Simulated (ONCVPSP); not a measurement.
# Cu: generating and testing an ONCV potential

Do these settings give a usable potential? It is generated, then checked for transferability, scattering, ghosts and hardness.

Method: ONCVPSP 4.0.1, PBE, scalar-relativistic.

## (1) Starting point

The settings as typed:

```json
{"element": "copper (Cu, Z = 29)", "type": "optimised norm-conserving Vanderbilt (ONCV)", "frozen core": "[Ne] 3s2", "valence charge": "17", "reference configuration": "3p6 3d10 (charge +1)", "partial waves": "s scattering state at 0.42 Ha: rc 1.55 bohr, ncon 4, nbas 9, qcut 4.2 1/bohr, 1 projector; 3p: rc 1.15 bohr, ncon 4, nbas 8, qcut 13.9 1/bohr, 2 projectors, debl 0.6 Ha; 3d: rc 1.60 bohr, ncon 4, nbas 9, qcut 10.3 1/bohr, 1 projector; f scattering state at 0.38 Ha: rc 1.35 bohr, ncon 4, nbas 8, qcut 8.3 1/bohr, 2 projectors, debl 1.2 Ha", "local potential": "polynomial inside 0.80 bohr (lpopt 1, dvloc0 2 Ha)", "core correction": "Teter function, fcfact 5.25, rcfact 1.2"}
```

## (2) The generation run

Cu.dat

```
# ATOM AND REFERENCE CONFIGURATION
# atsym  z   nc   nv     iexc    psfile
  Cu 29.00    4    2        4      upf
#
#   n    l    f
    1    0    2.00
    2    0    2.00
    2    1    6.00
    3    0    2.00
    3    1    6.00
    3    2   10.00
#
# PSEUDOPOTENTIAL AND OPTIMIZATION
# lmax
    3
#
#   l,   rc,      ep,       ncon, nbas, qcut
    0    1.55    0.42    4    9    4.20
    1    1.15    0.00    4    8   13.90
    2    1.60    0.00    4    9   10.30
    3    1.35    0.38    4    8    8.30
#
# LOCAL POTENTIAL
# lloc, lpopt,  rc(5),   dvloc0
    4    1    0.80    2.00
#
# VANDERBILT-KLEINMAN-BYLANDER PROJECTORs
# l, nproj, debl
    0    1    0.80
    1    2    0.60
    2    1    3.30
    3    2    1.20
#
# MODEL CORE CHARGE
# icmod, fcfact, rcfact
    3    5.25    1.20
#
# LOG DERIVATIVE ANALYSIS
# epsh1, epsh2, depsh
   -4.00    5.00    0.02
#
# OUTPUT GRID
# rlmax, drl
    6.00    0.01
#
# TEST CONFIGURATIONS
# ncnf
    4
# nvcnf
#   n    l    f
    3
    3    1    6.00
    3    2   10.00
    4    0    1.00
#
    2
    3    1    6.00
    3    2    9.00
#
    2
    3    1    6.00
    3    2    8.00
#
    4
    3    1    6.00
    3    2    9.00
    4    0    1.00
    4    1    1.00
#
```

Launch:

```bash
$ oncvpsp.x < Cu.dat > Cu.out
```

The output, Cu.out (without the consistency checks and plot data):

```text
ONCVPSP  (Optimized Norm-Conservinng Vanderbilt PSeudopotential)
scalar-relativistic version 4.0.1

#   n    l    f        energy (Ha)
    1    0    2.00    -3.2559187E+02
    2    0    2.00    -3.9352904E+01
    2    1    6.00    -3.4006787E+01
    3    0    2.00    -4.5320059E+00
    3    1    6.00    -2.9691310E+00
    3    2   10.00    -5.0194273E-01

Reference configufation results
  iterations    33
  all-electron total energy (Ha)   -1.65454971D+03

Begin loop to  construct optimized pseudo wave functions
and semi-local pseudopoentials for all angular momenta

WARNING wellstate: moderately localized bound state found for n= 4 l=  0
WARNING scattering state with energy  0.05000000
WARNING will be used for the first projector

   Wellstate for l =  0  n =  5
     eigenvalue =   0.0500
     asymptotic potential =   0.5500
     half-point radius =  6.9544

Calculating optimized projector #   1

 for l=   0

    Fraction of norm inside rc  0.057459
    Optimizing pswf for qcut=   4.21 a_B^-1,  ecut=   8.86 Ha
    Residual kinetic energy error=  3.09D-04 Ha

    Energy error per electron        Cutoff
         Ha          eV             Ha
         0.01000     0.27211        3.46
         0.00100     0.02721        5.78
         0.00010     0.00272       59.25
         0.00001     0.00027       99.94

WARNING wellstate: negative energy specified for n= 4 l=  1
WARNING scattering state with energy  0.25000000
WARNING will be used for the first projector

   Wellstate for l =  1  n =  5
     eigenvalue =   0.2500
     asymptotic potential =   0.7500
     half-point radius =  6.3952

Calculating optimized projector #   1

 for l=   1

    Fraction of norm inside rc  0.895323
    Optimizing pswf for qcut=  13.90 a_B^-1,  ecut=  96.66 Ha
    Residual kinetic energy error=  9.96D-09 Ha

    Energy error per electron        Cutoff
         Ha          eV             Ha
         0.01000     0.27211       37.78
         0.00100     0.02721       49.38
         0.00010     0.00272       59.94
         0.00001     0.00027       69.46

Calculating optimized projector #   2

 for l=   1

    Fraction of norm inside rc  0.018403
    Optimizing pswf for qcut=  13.90 a_B^-1,  ecut=  96.66 Ha
    Residual kinetic energy error=  8.06D-10 Ha

    Energy error per electron        Cutoff
         Ha          eV             Ha
         0.01000     0.27211       22.72
         0.00100     0.02721       34.83
         0.00010     0.00272       45.88
         0.00001     0.00027       55.62

Calculating optimized projector #   1

 for l=   2

    Fraction of norm inside rc  0.855942
    Optimizing pswf for qcut=  10.31 a_B^-1,  ecut=  53.15 Ha
    Residual kinetic energy error=  1.59D-06 Ha

    Energy error per electron        Cutoff
         Ha          eV             Ha
         0.01000     0.27211       35.10
         0.00100     0.02721       41.21
         0.00010     0.00272       45.98
         0.00001     0.00027       49.91

   Wellstate for l =  3  n =  4
     eigenvalue =   0.3800
     asymptotic potential =   0.8800
     half-point radius =  5.7602

   Wellstate for l =  3  n =  5
     eigenvalue =   1.5800
     asymptotic potential =   2.0800
     half-point radius =  4.2185

Calculating optimized projector #   1

 for l=   3

    Fraction of norm inside rc  0.001463
    Optimizing pswf for qcut=   8.30 a_B^-1,  ecut=  34.44 Ha
    Residual kinetic energy error=  7.16D-07 Ha

    Energy error per electron        Cutoff
         Ha          eV             Ha
         0.01000     0.27211        1.94
         0.00100     0.02721        5.23
         0.00010     0.00272       14.32
         0.00001     0.00027       24.60

Calculating optimized projector #   2

 for l=   3

    Fraction of norm inside rc  0.024851
    Optimizing pswf for qcut=   8.30 a_B^-1,  ecut=  34.44 Ha
    Residual kinetic energy error=  2.66D-05 Ha

    Energy error per electron        Cutoff
         Ha          eV             Ha
         0.01000     0.27211        9.12
         0.00100     0.02721       20.07
         0.00010     0.00272       29.78
         0.00001     0.00027       38.52

Construct Vanderbilt / Kleinmman-Bylander projectors

B matrix Hermiticity error, ll=   1
   1   2   -2.5951E-04

  Orthonormal projector coefficients  1.6738E+00 -2.8395E-01

B matrix Hermiticity error, ll=   3
   1   2    1.1551E-06

  Orthonormal projector coefficients -9.7680E+00 -1.8671E+00

Model core correction analysis
  based on d2Exc/dn_idn_j

d2excae - all-electron derivatives

   -3.829371D-02   -2.760790D-02
   -2.760810D-02   -2.543605D-02

d2excps - pseudofunction derivatives with no core correction

   -4.696723D-02   -2.944693D-02
   -2.944719D-02   -2.816571D-02

rms 2nd derivative error    4.728774E-03

rmatch, rhocmatch    0.3898   46.6852

Teter function model core charge with specified parameters

d2excps - pseudofunction derivatives with core correction

   -4.369255D-02   -2.924114D-02
   -2.924141D-02   -2.821732D-02

rms 2nd derivative error    3.248771E-03

Pseudoatom total energy -142.401110

Diagnostic tests using Vanderbilt-Kleinman-Bylander pseudopotentials
  1 or more projectors used as specified by nproj input data

   l    rcore       rmatch      e in        delta e   norm test  slope test

   0   1.5521055   1.5992308   0.0500000   0.0000094   1.0000016   1.0000016

   1   1.1508592   1.1858018  -2.9691310   0.0000041   1.0002110   1.0002262
   1   1.1508592   1.1858018   0.2500000   0.0000443   1.0003638   1.0003638

   2   1.6088262   1.6576736  -0.5019427  -0.0000017   0.9999971   1.0000057

   3   1.3525947   1.3936624   0.3800000   0.0000443   1.0000588   1.0000588
   3   1.3525947   1.3936624   1.5800000   0.0000719   1.0000934   1.0000934

 Testing for bound ghosts
   n   l    E NL Schr. Eq   E Basis Diag.   E Cutoff

       0                       -5.000909    107.84  WARNING - GHOST(-)
   1   0       -0.438351       -0.398776    107.84

   2   1       -2.969127       -2.969085    229.25

   3   2       -0.501944       -0.500981    133.26

   4   3       -0.032007        0.854827    209.86

 Testing for highly-localized positive-energy ghosts
       l    <radius>/rc     E Basis Diag.   E Cutoff

Test configuration 0

   n   l     f        eae           eps        diff
   1   0  2.0000 -325.59186900
   2   0  2.0000  -39.35290449
   2   1  6.0000  -34.00678728
   3   0  2.0000   -4.53200588
   3   1  6.0000   -2.96913099   -2.96912694    4.06D-06
   3   2 10.0000   -0.50194273   -0.50194440   -1.67D-06

    Total energies and differences
      AE_ref= -1.65454971D+03  AE_tst= -1.65454971D+03  dif=  0.00D+00
      PS_ref= -1.42401110D+02  PS_tst= -1.42401110D+02  dif=  8.47D-12
      PSP excitation error= -8.47D-12

Test configuration 1

   n   l     f        eae           eps        diff
   1   0  2.0000 -325.27451999
   2   0  2.0000  -39.04522397
   2   1  6.0000  -33.69828223
   3   0  2.0000   -4.21529237
   3   1  6.0000   -2.65123870   -2.65522516   -3.99D-03
   3   2 10.0000   -0.18516466   -0.18549279   -3.28D-04
   4   0  1.0000   -0.16941097   -0.17045681   -1.05D-03

    Total energies and differences
      AE_ref= -1.65454971D+03  AE_tst= -1.65484922D+03  dif= -3.00D-01
      PS_ref= -1.42401110D+02  PS_tst= -1.42701816D+02  dif= -3.01D-01
      PSP excitation error=  1.19D-03

Test configuration 2

   n   l     f        eae           eps        diff
   1   0  2.0000 -326.21755518
   2   0  2.0000  -39.99094519
   2   1  6.0000  -34.64342349
   3   0  2.0000   -5.15541721
   3   1  6.0000   -3.58743895   -3.59240498   -4.97D-03
   3   2  9.0000   -1.08881248   -1.08870877    1.04D-04

    Total energies and differences
      AE_ref= -1.65454971D+03  AE_tst= -1.65376575D+03  dif=  7.84D-01
      PS_ref= -1.42401110D+02  PS_tst= -1.41616910D+02  dif=  7.84D-01
      PSP excitation error= -2.45D-04

Test configuration 3

   n   l     f        eae           eps        diff
   1   0  2.0000 -326.98917842
   2   0  2.0000  -40.78273461
   2   1  6.0000  -35.43330306
   3   0  2.0000   -5.90521701
   3   1  6.0000   -4.32924979   -4.33862648   -9.38D-03
   3   2  8.0000   -1.79749025   -1.79038088    7.11D-03

    Total energies and differences
      AE_ref= -1.65454971D+03  AE_tst= -1.65233181D+03  dif=  2.22D+00
      PS_ref= -1.42401110D+02  PS_tst= -1.40185554D+02  dif=  2.22D+00
      PSP excitation error=  2.35D-03

Test configuration 4

   n   l     f        eae           eps        diff
   1   0  2.0000 -325.54362791
   2   0  2.0000  -39.33152064
   2   1  6.0000  -33.98272063
   3   0  2.0000   -4.48747822
   3   1  6.0000   -2.91886881   -2.92786594   -9.00D-03
   3   2  9.0000   -0.42582113   -0.42596797   -1.47D-04
   4   0  1.0000   -0.26246924   -0.26281397   -3.45D-04
   4   1  1.0000   -0.07749911   -0.07774848   -2.49D-04

    Total energies and differences
      AE_ref= -1.65454971D+03  AE_tst= -1.65459886D+03  dif= -4.91D-02
      PS_ref= -1.42401110D+02  PS_tst= -1.42451071D+02  dif= -5.00D-02
      PSP excitation error=  8.15D-04
```

Wall time 6.5 s (1 thread of Intel Xeon Platinum 8375C at 2.90GHz, shared host).

The projector energies used in the s channel were 0.050 Ha; the program set a typed value aside. The projector energies used in the p channel were -2.969, 0.250 Ha; the program set a typed value aside.

All-electron and pseudo partial waves u(r) = r·R(r), from the program's wave files:

| r (bohr) | 3p AE | 3p PS |
| --- | --- | --- |
| 0.080 | -0.5394 | 0.0593 |
| 0.160 | -0.5843 | 0.2234 |
| 0.240 | -0.1374 | 0.4557 |
| 0.320 | 0.3984 | 0.7084 |
| 0.400 | 0.8246 | 0.9351 |
| 0.480 | 1.0928 | 1.1027 |
| 0.560 | 1.2193 | 1.1959 |
| 0.640 | 1.2409 | 1.2168 |
| 0.720 | 1.1945 | 1.1791 |
| 0.800 | 1.1087 | 1.1012 |
| 0.880 | 1.0036 | 1.0008 |
| 0.960 | 0.8927 | 0.8918 |
| 1.040 | 0.7838 | 0.7835 |
| 1.120 | 0.6815 | 0.6814 |
| 1.200 | 0.5883 | 0.5881 |
| 1.280 | 0.5048 | 0.5047 |
| 1.360 | 0.4312 | 0.4311 |
| 1.440 | 0.3670 | 0.3670 |
| 1.520 | 0.3114 | 0.3114 |
| 1.600 | 0.2636 | 0.2636 |
| 1.680 | 0.2226 | 0.2226 |
| 1.760 | 0.1877 | 0.1876 |
| 1.840 | 0.1580 | 0.1580 |
| 1.920 | 0.1328 | 0.1328 |
| 2.000 | 0.1115 | 0.1115 |
| 2.080 | 0.0935 | 0.0935 |

Densities times 4π (e/bohr³); a dash where the program caps the true core:

| r (bohr) | pseudo valence | true core | model core |
| --- | --- | --- | --- |
| 0.080 | 3.34 | – | 223.4 |
| 0.240 | 24.63 | – | 104.2 |
| 0.400 | 46.41 | 41.07 | 19.81 |
| 0.560 | 51.08 | 12.58 | 0.923 |
| 0.720 | 39.08 | 6.132 | 0.001186 |
| 0.880 | 22.66 | 2.598 | 0.0007305 |
| 1.040 | 11.04 | 1 | 0.0002212 |
| 1.200 | 5.179 | 0.3674 | 7.712e-06 |
| 1.360 | 2.617 | 0.1319 | 3.649e-06 |
| 1.520 | 1.459 | 0.04698 | 0 |
| 1.680 | 0.8606 | 0.01665 | 0 |
| 1.840 | 0.5261 | 0.005903 | 0 |
| 2.000 | 0.3311 | 0.002095 | 0 |

## (3) The configuration tests of the same run

The tests as a table, with energies relative to 3p6 3d10.

| valence configuration | charge | ΔE all-electron (eV) | error AE − PS (meV) |
| --- | --- | --- | --- |
| 3p6 3d10 4s1 | 0 | -8.150 | +32 |
| 3p6 3d9 | +2 | 21.333 | -6.7 |
| 3p6 3d8 | +3 | 60.352 | +64 |
| 3p6 3d9 4s1 4p1 | 0 | -1.337 | +22 |

## (4) Logarithmic derivatives

Taken from the files of the generation run. The phase is arctan(r·R′/R) of the radial function R, unwrapped, with energies in Ha. A pole is an energy at which the radial function vanishes at the test radius. The pseudo phase is shifted by a multiple of π to meet the all-electron one at the reference energy. Levels narrower than the energy grid can be missing from the poles. The last column is the largest difference on the grid between −0.5 and +0.5 Ha.

| channel | radius (bohr) | reference (Ha) | poles AE | poles PS | window around the reference with phases within 0.05 rad (Ha) | largest difference near zero (rad) |
| --- | --- | --- | --- | --- | --- | --- |
| s | 1.57 | 0.05 | 4.55 | 3.22 | -2.9 to 2.2 | 0.010 |
| p | 1.16 | -2.97 | -1.90 | -1.90 | the whole range | 0.000 |
| d | 1.63 | -0.50 | -0.15 | -0.14 | below 0.6 | 0.027 |
| f | 1.37 | 0.38 | none | none | the whole range | 0.000 |

Phases (rad) along the scan:

| E (Ha) | d AE | d PS | s AE | s PS |
| --- | --- | --- | --- | --- |
| -3.98 | 1.290 | 1.291 | 1.367 | 1.263 |
| -3.50 | 1.264 | 1.266 | 1.291 | 1.224 |
| -3.02 | 1.230 | 1.232 | 1.232 | 1.179 |
| -2.54 | 1.182 | 1.186 | 1.166 | 1.121 |
| -2.06 | 1.107 | 1.113 | 1.080 | 1.039 |
| -1.58 | 0.963 | 0.973 | 0.954 | 0.917 |
| -1.10 | 0.543 | 0.562 | 0.748 | 0.716 |
| -0.62 | -0.904 | -0.902 | 0.387 | 0.368 |
| -0.14 | -1.575 | -1.568 | -0.167 | -0.169 |
| 0.34 | -1.824 | -1.797 | -0.689 | -0.693 |
| 0.82 | -2.048 | -1.977 | -1.010 | -1.026 |
| 1.30 | -2.401 | -2.211 | -1.193 | -1.221 |
| 1.78 | -3.083 | -2.612 | -1.306 | -1.345 |
| 2.26 | -3.819 | -3.262 | -1.383 | -1.434 |
| 2.74 | -4.199 | -3.842 | -1.439 | -1.505 |
| 3.22 | -4.385 | -4.160 | -1.482 | -1.571 |
| 3.70 | -4.493 | -4.332 | -1.518 | -1.641 |
| 4.18 | -4.564 | -4.436 | -1.549 | -1.733 |
| 4.66 | -4.617 | -4.506 | -1.577 | -1.893 |

## (5) Plane-wave cutoff and ghosts

From the same output: the cutoffs (Ha) at which the residual kinetic energy of the hardest occupied pseudo-wave falls to 1 and 0.1 mHa per electron are 49 Ha and 60 Ha.

The program's own ghost test: GHOST(-) flagged for s at -136.1 eV; no localised positive-energy state flagged.

Cutoff (Ha) at which the first wave of each channel reaches a given error (Ha per electron):

| error | s | p | d | f |
| --- | --- | --- | --- | --- |
| 1.0e-02 | 3.5 | 37.8 | 35.1 | 1.9 |
| 3.2e-03 | 4.7 | 43.8 | 38.4 | 3.0 |
| 1.0e-03 | 5.8 | 49.4 | 41.2 | 5.2 |
| 3.2e-04 | 8.0 | 54.8 | 43.7 | 9.1 |
| 1.0e-04 | 59.2 | 59.9 | 46.0 | 14.3 |
| 3.2e-05 | 91.9 | 64.8 | 47.9 | 19.6 |
| 1.0e-05 | 99.9 | 69.5 | 49.9 | 24.6 |

## (6) Outcome

```
                                                quantity                             value
  cutoffs for 1 and 0.1 mHa per electron, occupied waves                   49 Ha and 60 Ha
                                            bound ghosts                   s at -136.08 eV
                                          GHOST(+) flags                none at low energy
                            largest test error (AE − PS)              +64 meV, for 3p6 3d8
largest phase difference near zero energy, channels read                         0.027 rad
 rms error of d²Exc/dn², without and with the model core                 4.73 and 3.25 mHa
                 projector energies reset by the program  s: 0.050 Ha; p: -2.969, 0.250 Ha
```

What this shows: A bound ghost (s) makes it unfit for use: electrons can fall into a state that the atom doesn't have. By total energies transferability is fair: the largest error is 64 meV on 60.4 eV, for 3p6 3d8. That test lies far up in energy; among those under 40 eV, nearer to bonding, the largest error is 32 meV. It counts as hard, with 49 Ha needed at the looser tolerance. At the looser tolerance the 3p wave is the slowest; 3d needs 41 Ha. Near zero energy the phases of the channels with partial waves agree within 0.027 rad.
